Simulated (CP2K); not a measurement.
# GFN2-xTB run of C2H7Ga (SMILES [CH3][GaH][CH3])

Aim: the energy change on altering one bond length of C2H7Ga at GFN2-xTB, from 2 runs. 

The results are computed with CP2K 2026.2.

4 further runs of the same task are left out: 1 that didn't finish, 3 set aside as unsound or not needed. Runs told in other sessions of the task aren't counted.

### 1 Starting point

C2H7Ga: 10 atoms, total charge 0, spin state singlet. SMILES: `[CH3][GaH][CH3]`. The coordinates come from a PBE0-D4/def2-TZVP relaxation.

Bond lengths: C1–Ga2 1.971 Å, Ga2–C3 1.971 Å, C1–H4 1.096 Å, C1–H5 1.091 Å, C1–H6 1.092 Å, Ga2–H7 1.579 Å, C3–H8 1.096 Å, C3–H9 1.091 Å, C3–H10 1.092 Å. Some angles: C1–Ga2–C3 120.1°, C1–Ga2–H7 120.0°, C3–Ga2–H7 119.9°, Ga2–C1–H4 109.0°, Ga2–C1–H5 112.5°, Ga2–C1–H6 111.5°, Ga2–C3–H8 109.0°, Ga2–C3–H9 112.5°, Ga2–C3–H10 111.5°, H4–C1–H5 107.5°.

### 2 The energy at GFN2-xTB

molecule.xyz reads:

```xyz
10

C     -1.063400     1.142800    -0.711800
Ga     0.649000     0.266100    -0.281300
C      0.681500    -1.321500     0.886900
H     -1.533700     0.614200    -1.548200
H     -0.935400     2.183800    -1.011500
H     -1.759700     1.095200     0.128600
H      1.997300     0.836500    -0.872600
H      0.687700    -0.994000     1.932300
H      1.569300    -1.935900     0.730500
H     -0.209600    -1.938300     0.750100
```

mol.inp reads:

```
&GLOBAL
  PROJECT mol
  RUN_TYPE ENERGY
  PRINT_LEVEL MEDIUM
&END

&FORCE_EVAL
  METHOD QS
  &DFT
    CHARGE 0
    MULTIPLICITY 1
    &QS
      METHOD XTB
      EPS_DEFAULT 1.0E-10
      &XTB
        GFN_TYPE TBLITE
        &TBLITE
          METHOD GFN2
        &END
        CHECK_ATOMIC_CHARGES F
      &END
    &END
    &POISSON
      PERIODIC NONE
      POISSON_SOLVER ANALYTIC
    &END
    &SCF
      SCF_GUESS ATOMIC
      EPS_SCF 1.0E-07
      MAX_SCF 150
      ADDED_MOS 4
      &DIAGONALIZATION
        ALGORITHM STANDARD
      &END
      &MIXING
        METHOD DIRECT_P_MIXING
        ALPHA 0.4
      &END
    &END
    &PRINT
      &MOMENTS
        PERIODIC F
        REFERENCE COM
        MAX_MOMENT 1
      &END
      &MO ON
        ENERGIES T
        OCCUPATION_NUMBERS T
        NDIGITS 6
        &EACH
          QS_SCF 0
        &END
        ADD_LAST NUMERIC
      &END
      &HIRSHFELD OFF
      &END
    &END
  &END
  &SUBSYS
    &CELL
      ABC [angstrom] 13.8 14.1 13.5
      PERIODIC NONE
    &END
    &TOPOLOGY
      COORD_FILE_NAME molecule.xyz
      COORD_FILE_FORMAT XYZ
      &CENTER_COORDINATES
      &END
    &END
  &END
&END
```

Launch:

```
$ OMP_NUM_THREADS=1 cp2k.psmp mol.inp > mol.out
```

What it wrote, cut to the lines that bear on the results:

```text
CP2K| version string:                                       CP2K version 2026.2
[...]
 GLOBAL| Method name                                                        CP2K
[...]
 GLOBAL| Run type                                                         ENERGY
[...]
                             - Atoms:                                         10
[...]
                             - Spherical basis functions:                     24
[...]
 Number of electrons:                                                         18
[...]
  *** SCF run converged in    14 steps ***
[...]
  Fermi energy:                                                -0.22843507103963
[...]
 TB_DIPOLE| Moment [Debye]         -1.07531886      -0.45428022       0.47128722
 TB_DIPOLE| Derivative [a.u.]       0.00000000       0.00000000       0.00000000
[...]
 ENERGY| Total FORCE_EVAL ( QS ) energy [hartree]             -8.995853949614601
[...]
```

Run time: 0.76 s. Hardware: 1 thread of Intel Xeon 6975P-C (Granite Rapids), shared host; peak memory 0.26 GiB.

### 3 The distorted shape

molecule.xyz reads:

```xyz
10

C     -0.828242     1.407109    -0.293585
Ga     0.884158     0.530409     0.136915
C      0.916658    -1.057191     1.305115
H     -1.533700     0.614200    -1.548200
H     -0.700242     2.448109    -0.593285
H     -1.524542     1.359509     0.546815
H      2.232458     1.100809    -0.454385
H      0.922858    -0.729691     2.350515
H      1.804458    -1.671591     1.148715
H      0.025558    -1.673991     1.168315
```

run.inp reads:

```
&GLOBAL
   PROJECT_NAME run
   RUN_TYPE ENERGY
   PRINT_LEVEL MEDIUM
&END GLOBAL

&FORCE_EVAL
   METHOD QUICKSTEP
   &DFT
      &QS
         METHOD XTB
         EPS_DEFAULT 1.0E-10
         &XTB
            GFN_TYPE TBLITE
            &TBLITE
               METHOD GFN2
            &END TBLITE
            CHECK_ATOMIC_CHARGES F
         &END XTB
      &END QS
      &POISSON
         PERIODIC NONE
         POISSON_SOLVER ANALYTIC
      &END POISSON
      &SCF
         SCF_GUESS ATOMIC
         EPS_SCF 1.0E-07
         MAX_SCF 150
         ADDED_MOS 4
         &DIAGONALIZATION
            ALGORITHM STANDARD
         &END DIAGONALIZATION
         &MIXING
            METHOD DIRECT_P_MIXING
            ALPHA 0.4
         &END MIXING
      &END SCF
      # extra output
      &PRINT
         &MOMENTS
            PERIODIC F
            REFERENCE COM
            MAX_MOMENT 1
         &END MOMENTS
         &MO ON
            ENERGIES T
            OCCUPATION_NUMBERS T
            NDIGITS 6
            &EACH
               QS_SCF 0
            &END EACH
            ADD_LAST NUMERIC
         &END MO
         &HIRSHFELD OFF
         &END HIRSHFELD
      &END PRINT
   &END DFT
   # structure
   &SUBSYS
      &CELL
         ABC 13.8 14.1 13.9
         PERIODIC NONE
      &END CELL
      &TOPOLOGY
         COORD_FILE_NAME molecule.xyz
         COORD_FILE_FORMAT XYZ
         &CENTER_COORDINATES
         &END CENTER_COORDINATES
      &END TOPOLOGY
   &END SUBSYS
&END FORCE_EVAL
```

Launch:

```
$ OMP_NUM_THREADS=1 cp2k.psmp -i run.inp -o run.out
```

What it wrote, cut to the lines that bear on the results:

```text
CP2K| version string:                                       CP2K version 2026.2
[...]
 GLOBAL| Method name                                                        CP2K
[...]
 GLOBAL| Run type                                                         ENERGY
[...]
                             - Atoms:                                         10
[...]
                             - Spherical basis functions:                     24
[...]
 Number of electrons:                                                         18
[...]
  *** SCF run converged in    15 steps ***
[...]
  Fermi energy:                                                -0.27024816332260
[...]
 TB_DIPOLE| Moment [Debye]         -0.99382081      -0.21872106       0.79041844
 TB_DIPOLE| Derivative [a.u.]       0.00000000       0.00000000       0.00000000
[...]
 ENERGY| Total FORCE_EVAL ( QS ) energy [hartree]             -8.934102285636216
[...]
```

It took 0.76 s on 1 thread of Intel Xeon 6975P-C (Granite Rapids), shared host; peak memory 0.26 GiB.

### 4 Outcome

At GFN2-xTB:

```
                                                         quantity          value
                                        first shape: total energy    -8.99585 Eh
           first shape: dipole moment (from atomic charges alone)         1.26 D
                                         first shape: HOMO energy      -10.56 eV
                                         first shape: LUMO energy       -5.32 eV
                                       first shape: HOMO–LUMO gap        5.24 eV
                                   first shape: dispersion energy  -10.19 kJ/mol
                                    distorted shape: total energy    -8.93410 Eh
       distorted shape: dipole moment (from atomic charges alone)         1.29 D
                                     distorted shape: HOMO energy      -10.65 eV
                                     distorted shape: LUMO energy       -6.46 eV
                                   distorted shape: HOMO–LUMO gap        4.19 eV
                               distorted shape: dispersion energy  -11.39 kJ/mol
energy change with the C1–H4 bond stretched from 1.096 to 1.643 Å       1.680 eV
```

What this shows: One bond (distorted shape) is far stretched, which a spin-restricted single reference describes badly. With the C1–H4 bond stretched from 1.096 to 1.643 Å the energy rises by 1.68 eV (39 kcal/mol). The first shape isn't relaxed at this level, so the change isn't measured from a minimum. A restricted reference can't describe the breaking bond well at this length. The dipole (first shape) comes from point charges on the atoms alone, without atomic dipoles, so it is partial. The dipole (distorted shape) comes from point charges on the atoms alone, without atomic dipoles, so it is partial.
